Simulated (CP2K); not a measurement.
# AlSiH4OF (SMILES O[SiH](F)[AlH2]): GFN2-xTB, part 2 of 2

CP2K 2026.2. Earlier steps stand in the parts before.

## 3. The doublet anion at the same level

File molecule.xyz:

```xyz
8

O      0.303970     1.756140    -0.440360
Si     0.450530     0.495730     0.594950
F      2.044180     0.244300     0.465860
Al    -0.678610    -1.452980    -0.376480
H     -0.533760     2.150080    -0.655840
H      0.383230     1.035190     1.969390
H     -0.551850    -2.898480     0.200550
H     -1.417690    -1.329970    -1.758070
```

File calc.inp:

```
&GLOBAL
    PROJECT_NAME calc
    RUN_TYPE ENERGY
    PRINT_LEVEL MEDIUM
&END

&FORCE_EVAL
    METHOD QUICKSTEP
    &DFT
        CHARGE -1
        MULTIPLICITY 2
        UNRESTRICTED_KOHN_SHAM T
        &QS
            METHOD XTB
            EPS_DEFAULT 1.0E-10
            &XTB
                GFN_TYPE TBLITE
                &TBLITE
                    METHOD GFN2
                &END
                CHECK_ATOMIC_CHARGES F
            &END
        &END
        &POISSON
            PERIODIC NONE
            POISSON_SOLVER ANALYTIC
        &END
        &SCF
            SCF_GUESS ATOMIC
            EPS_SCF 1.0E-06
            MAX_SCF 150
            ADDED_MOS 4
            &DIAGONALIZATION
                ALGORITHM STANDARD
            &END
            &MIXING
                METHOD DIRECT_P_MIXING
                ALPHA 0.4
            &END
            &SMEAR ON
                METHOD FERMI_DIRAC
                ELECTRONIC_TEMPERATURE [K] 300
            &END
        &END
        &PRINT
            &MOMENTS
                PERIODIC F
                REFERENCE COM
                MAX_MOMENT 1
            &END
            &MO ON
                ENERGIES T
                OCCUPATION_NUMBERS T
                NDIGITS 6
                &EACH
                    QS_SCF 0
                &END
                ADD_LAST NUMERIC
            &END
            &HIRSHFELD OFF
            &END
        &END
    &END
    &SUBSYS
        &CELL
            ABC [angstrom] 15.5 17 15.7
            PERIODIC NONE
        &END
        &TOPOLOGY
            COORD_FILE_NAME molecule.xyz
            COORD_FILE_FORMAT XYZ
            &CENTER_COORDINATES
            &END
        &END
    &END
&END
```

Run with:

```
$ OMP_NUM_THREADS=1 cp2k.psmp calc.inp > calc.out
```

Log:

```text
CP2K| version string:                                       CP2K version 2026.2
 CP2K| Input file name                                                  calc.inp

 GLOBAL| Basis set file name                                           BASIS_SET
 GLOBAL| Potential file name                                           POTENTIAL
 GLOBAL| Coordinate file name                                       molecule.xyz
 GLOBAL| Method name                                                        CP2K
 GLOBAL| Project name                                                       calc
 GLOBAL| Run type                                                         ENERGY
 GLOBAL| FFT library                                                       FFTW3
 GLOBAL| Diagonalization library                                       ScaLAPACK
 GLOBAL| Global print level                                               MEDIUM
 GLOBAL| Total number of message passing processes                             1
 GLOBAL| Number of threads for this process                                    1
 GLOBAL| CPU model name           Intel(R) Xeon(R) Platinum 8259CL CPU @ 2.50GHz

 CELL| Volume [angstrom^3]:                                          4136.950000
 CELL| Vector a [angstrom]:      15.500     0.000     0.000   |a| =    15.500000
 CELL| Vector b [angstrom]:       0.000    17.000     0.000   |b| =    17.000000
 CELL| Vector c [angstrom]:       0.000     0.000    15.700   |c| =    15.700000
 CELL| Angle (b,c), alpha [degree]:                                    90.000000
 CELL| Angle (a,c), beta  [degree]:                                    90.000000
 CELL| Angle (a,b), gamma [degree]:                                    90.000000
 CELL| Numerically orthorhombic:                                             YES
 CELL| Periodicity                                                          NONE

 GENERATE|  Preliminary Number of Bonds generated:                             0
 GENERATE|  Achieved consistency in connectivity generation.

                  #####   #####        #     #   #     #       #
                 #     # #     #      #    ##### #     #   # #####  ####
                 #     # #           #       #   ###   #       #   #    #
                 #     #  #####     #        #   #  #  #   #   #   ######
                 #   # #       #   #         #   #   # #   #   #   #
                 #    #  #     #  #          #   #  #  # # #   #    #   #
                  #### #  #####  #           #   ###   ##  #   #     ###

                                   GFN2-xTB
                                 Version 0.0

 xTB| Parameter file                                             xTB1_parameters
 xTB| Basis expansion STO-NG                                                   6
 xTB| Basis expansion STO-NG for Hydrogen                                      4
 xTB| Repulsive pair potential accuracy                               0.1000E-09
 xTB| Repulsive enhancement factor                                      0.000000
 xTB| Halogen interaction potential                                            T
 xTB| Halogen interaction potential cutoff radius                         20.000
 xTB| Nonbonded interactions                                                   F
 xTB| vdW potential type:                                              DFTD3(BJ)
 xTB| D3 Dispersion: Parameter                                         dftd3.dat
 xTB| Huckel constants ks kp kd                        1.850     2.250     2.000
 xTB| Huckel constants ksp k2sh                                  2.080     2.850
 xTB| Mataga-Nishimoto exponent                                            2.000
 xTB| Repulsion potential exponent                                         1.500
 xTB| Coordination number scaling kcn(s) kcn(p) kc     0.006    -0.003    -0.005
 xTB| Electronegativity scaling                                           -0.007
 xTB| Halogen potential scaling kxr kx2                          1.300     0.440
 xTB| SCC mixer:                                                       AUTO
 xTB| tblite accuracy:                                                 1.000E+00
 xTB| tblite SCC mixer damping:                                            0.400
 xTB| tblite SCC mixer iterations:                                           250
 xTB| tblite SCC mixer memory:                                               250
 xTB| tblite SCC mixer solver:                                         GVD
 xTB| tblite SCC mixer omega0:                                         1.000E-02
 xTB| tblite SCC mixer min weight:                                     1.000E+00
 xTB| tblite SCC mixer max weight:                                     1.000E+05
 xTB| tblite SCC mixer weight factor:                                  1.000E-02

 ATOMIC KIND INFORMATION

  1. Atomic kind: O                                     Number of atoms:       1

     Orbital Basis Set                                                 O _STO-4G

       Number of orbital shell sets:                                           2
       Number of orbital shells:                                               2
       Number of primitive Cartesian functions:                                8
       Number of Cartesian basis functions:                                    4
       Number of spherical basis functions:                                    4
       Norm type:                                                              3

     AE Potential information for                                         Oxygen
       Gaussian exponent of the core charge distribution:               3.753049
       Electronic configuration (s p d ...):                       2   4   0   0

[... 134 lines left out ...]
 Number of orbital functions:                                                 30
 Number of independent orbital functions:                                     30

 SCF WAVEFUNCTION OPTIMIZATION

  Step     Update method      Time    Convergence         Total energy    Change
  ------------------------------------------------------------------------------
     1 TBLite/Diag 0.40E+00    0.0     0.62573494       -11.8379913983 -1.18E+01
     2 TBLite/Diag 0.40E+00    0.0     0.71674185       -12.4537248492 -6.16E-01
     3 TBLite/Diag 0.40E+00    0.0     0.33620064       -13.7808317804 -1.33E+00
     4 TBLite/Diag 0.40E+00    0.0     0.20707329       -13.8229864055 -4.22E-02
     5 TBLite/Diag 0.40E+00    0.0     0.15176693       -13.8547126835 -3.17E-02
     6 TBLite/Diag 0.40E+00    0.0     0.00712177       -13.8576828160 -2.97E-03
     7 TBLite/Diag 0.40E+00    0.0     0.01810048       -13.8599153202 -2.23E-03
     8 TBLite/Diag 0.40E+00    0.0     0.00800992       -13.8599769359 -6.16E-05
     9 TBLite/Diag 0.40E+00    0.0     0.00243249       -13.8600400384 -6.31E-05
    10 TBLite/Diag 0.40E+00    0.0     0.00202210       -13.8600435751 -3.54E-06
    11 TBLite/Diag 0.40E+00    0.0     0.00134485       -13.8600513081 -7.73E-06
    12 TBLite/Diag 0.40E+00    0.0     0.00085405       -13.8600526915 -1.38E-06
    13 TBLite/Diag 0.40E+00    0.0     0.00012591       -13.8600529883 -2.97E-07
    14 TBLite/Diag 0.40E+00    0.0     0.00011031       -13.8600530782 -8.99E-08
    15 TBLite/Diag 0.40E+00    0.0     0.00002739       -13.8600530868 -8.63E-09
    16 TBLite/Diag 0.40E+00    0.0     0.00001372       -13.8600530877 -8.54E-10
    17 TBLite/Diag 0.40E+00    0.0     0.00000398       -13.8600530877 -3.28E-11
    18 TBLite/Diag 0.40E+00    0.0     0.00000222       -13.8600530877 -9.10E-12
    19 TBLite/Diag 0.40E+00    0.0     0.00000113       -13.8600530877 -4.26E-12
    20 TBLite/Diag 0.40E+00    0.0     0.00000032       -13.8600530877 -2.56E-13

  *** SCF run converged in    20 steps ***

  Core Hamiltonian energy:                                    -14.09701423825485
  Repulsive potential energy:                                   0.06604467800447
  Electrostatic energy:                                         0.18242903824277
  Self-consistent dispersion energy:                           -0.00505979565754
  Non-self consistent dispersion energy:                        0.00000346498284
  Correction for halogen bonding:                               0.00000000000000
  Electronic entropic energy:                                  -0.00000039929432
  Fermi energy:                                                -0.03001878839419

  Total energy:                                               -13.86005308773276
  Total energy (extrapolated to T->0):                        -13.86005288808560

 MULLIKEN POPULATION ANALYSIS

 # Atom  Element  Kind  Atomic population (alpha,beta)   Net charge  Spin moment
      1   O          1           3.271791     3.277526    -0.549317    -0.005735
      2   Si         2           1.835484     1.690708     0.473809     0.144776
      3   F          3           3.682746     3.679435    -0.362181     0.003312
[... 4 lines of this table left out ...]
      8   H          5           0.597932     0.638492    -0.236424    -0.040561
 # Total charge and spin        12.999982    12.000018    -1.000000

 TB_DIPOLE| Dipole type                                             non-periodic
 TB_DIPOLE| Ref. Point [Bohr]      14.77452456      16.89846273      14.79756653
 TB_DIPOLE| Moment [a.u.]           0.10095006       1.47050108       0.65395777
 TB_DIPOLE| Moment [Debye]          0.25658943       3.73764057       1.66219471
 TB_DIPOLE| Derivative [a.u.]       0.00000000       0.00000000       0.00000000

 MO| ALPHA EIGENVALUES AND OCCUPATION NUMBERS
 MO|
 MO|  Index      Eigenvalue [a.u.]        Eigenvalue [eV]             Occupation
 MO|      1              -0.638935             -17.386307               1.000000
 MO|      2              -0.530822             -14.444409               1.000000
 MO|      3              -0.454881             -12.377946               1.000000
[... 26 lines of this table left out ...]
 MO|     30               1.403139              38.181360               0.000000
 MO| Sum:                                                              12.999982
 MO| E(Fermi):           -0.030019 a.u.         -0.816853 eV

 MO| BETA EIGENVALUES AND OCCUPATION NUMBERS
 MO|
 MO|  Index      Eigenvalue [a.u.]        Eigenvalue [eV]             Occupation
 MO|      1              -0.638056             -17.362388               1.000000
 MO|      2              -0.530610             -14.438645               1.000000
 MO|      3              -0.453962             -12.352945               1.000000
[... 12 lines of this table left out ...]
 MO|     16               0.049288               1.341193               0.000000
 MO| Sum:                                                              12.000018
 MO| E(Fermi):           -0.030019 a.u.         -0.816853 eV

 ENERGY| Total FORCE_EVAL ( QS ) energy [hartree]            -13.860053087732760

 MEMORY| Estimated peak process memory [MiB]                                 189

 -------------------------------------------------------------------------------
 ----                             MULTIGRID INFO                            ----
 -------------------------------------------------------------------------------
 total grid count     :          1722              cutoff [a.u.]            1.00

 -------------------------------------------------------------------------------
 -                                                                             -
 -                                T I M I N G                                  -
 -                                                                             -
 -------------------------------------------------------------------------------
 SUBROUTINE                       CALLS  ASD         SELF TIME        TOTAL TIME
                                MAXIMUM       AVERAGE  MAXIMUM  AVERAGE  MAXIMUM
 CP2K                                 1  1.0    0.006    0.006    0.181    0.181
 qs_energies                          1  2.0    0.000    0.000    0.161    0.161
 scf_env_do_scf                       1  3.0    0.000    0.000    0.151    0.151
 scf_env_do_scf_inner_loop           20  4.0    0.012    0.012    0.151    0.151
 qs_scf_new_mos                      20  5.0    0.001    0.001    0.114    0.114
 calculate_dm_sparse                 42  6.0    0.000    0.000    0.057    0.057
 cp_dbcsr_plus_fm_fm_t               42  7.0    0.001    0.001    0.056    0.056
 dbcsr_multiply_generic              42  8.0    0.002    0.002    0.041    0.041
 copy_dbcsr_to_fm                    80  6.5    0.001    0.001    0.029    0.029
 dbcsr_complete_redistribute        163  8.2    0.011    0.011    0.026    0.026
 eigensolver                         41  6.0    0.002    0.002    0.022    0.022
 make_m2s                            84  9.0    0.001    0.001    0.022    0.022
 qs_diis_b_step                      19  6.0    0.001    0.001    0.021    0.021
 qs_ks_update_qs_env                 20  5.0    0.000    0.000    0.019    0.019
 rebuild_ks_matrix                   20  6.0    0.000    0.000    0.018    0.018
 -------------------------------------------------------------------------------

 -------------------------------------------------------------------------------
```

Run time: 1.3 s. Hardware: 1 thread of Intel Xeon Platinum 8259CL at 2.50GHz (Skylake/Cascade Lake), shared host; peak memory 0.19 GiB.

## 4. Outcome

What follows sums up all 2 parts.

At GFN2-xTB:

| quantity | value |
| --- | --- |
| singlet AlSiH4OF: total energy | -13.72396 Eh |
| singlet AlSiH4OF: dipole moment (from atomic charges alone) | 3.13 D |
| singlet AlSiH4OF: HOMO energy | -10.19 eV |
| singlet AlSiH4OF: LUMO energy | -6.66 eV |
| singlet AlSiH4OF: HOMO–LUMO gap | 3.53 eV |
| doublet anion: total energy | -13.86005 Eh |
| doublet anion: HOMO energy (highest over α and β) | -1.10 eV |
| doublet anion: LUMO energy (lowest over α and β) | -0.53 eV |
| vertical electron affinity (to the doublet anion) | 3.703 eV |

**Reading.** At fixed nuclei the extra electron is bound by 3.70 eV (357 kJ/mol). A minimal valence basis can't be trusted even for the sign of an electron affinity. xTB total energies overstate such differences by several eV unless an empirical shift is taken off; none is applied here. The dipole (singlet AlSiH4OF) comes from point charges on the atoms alone, without atomic dipoles, so it is partial.
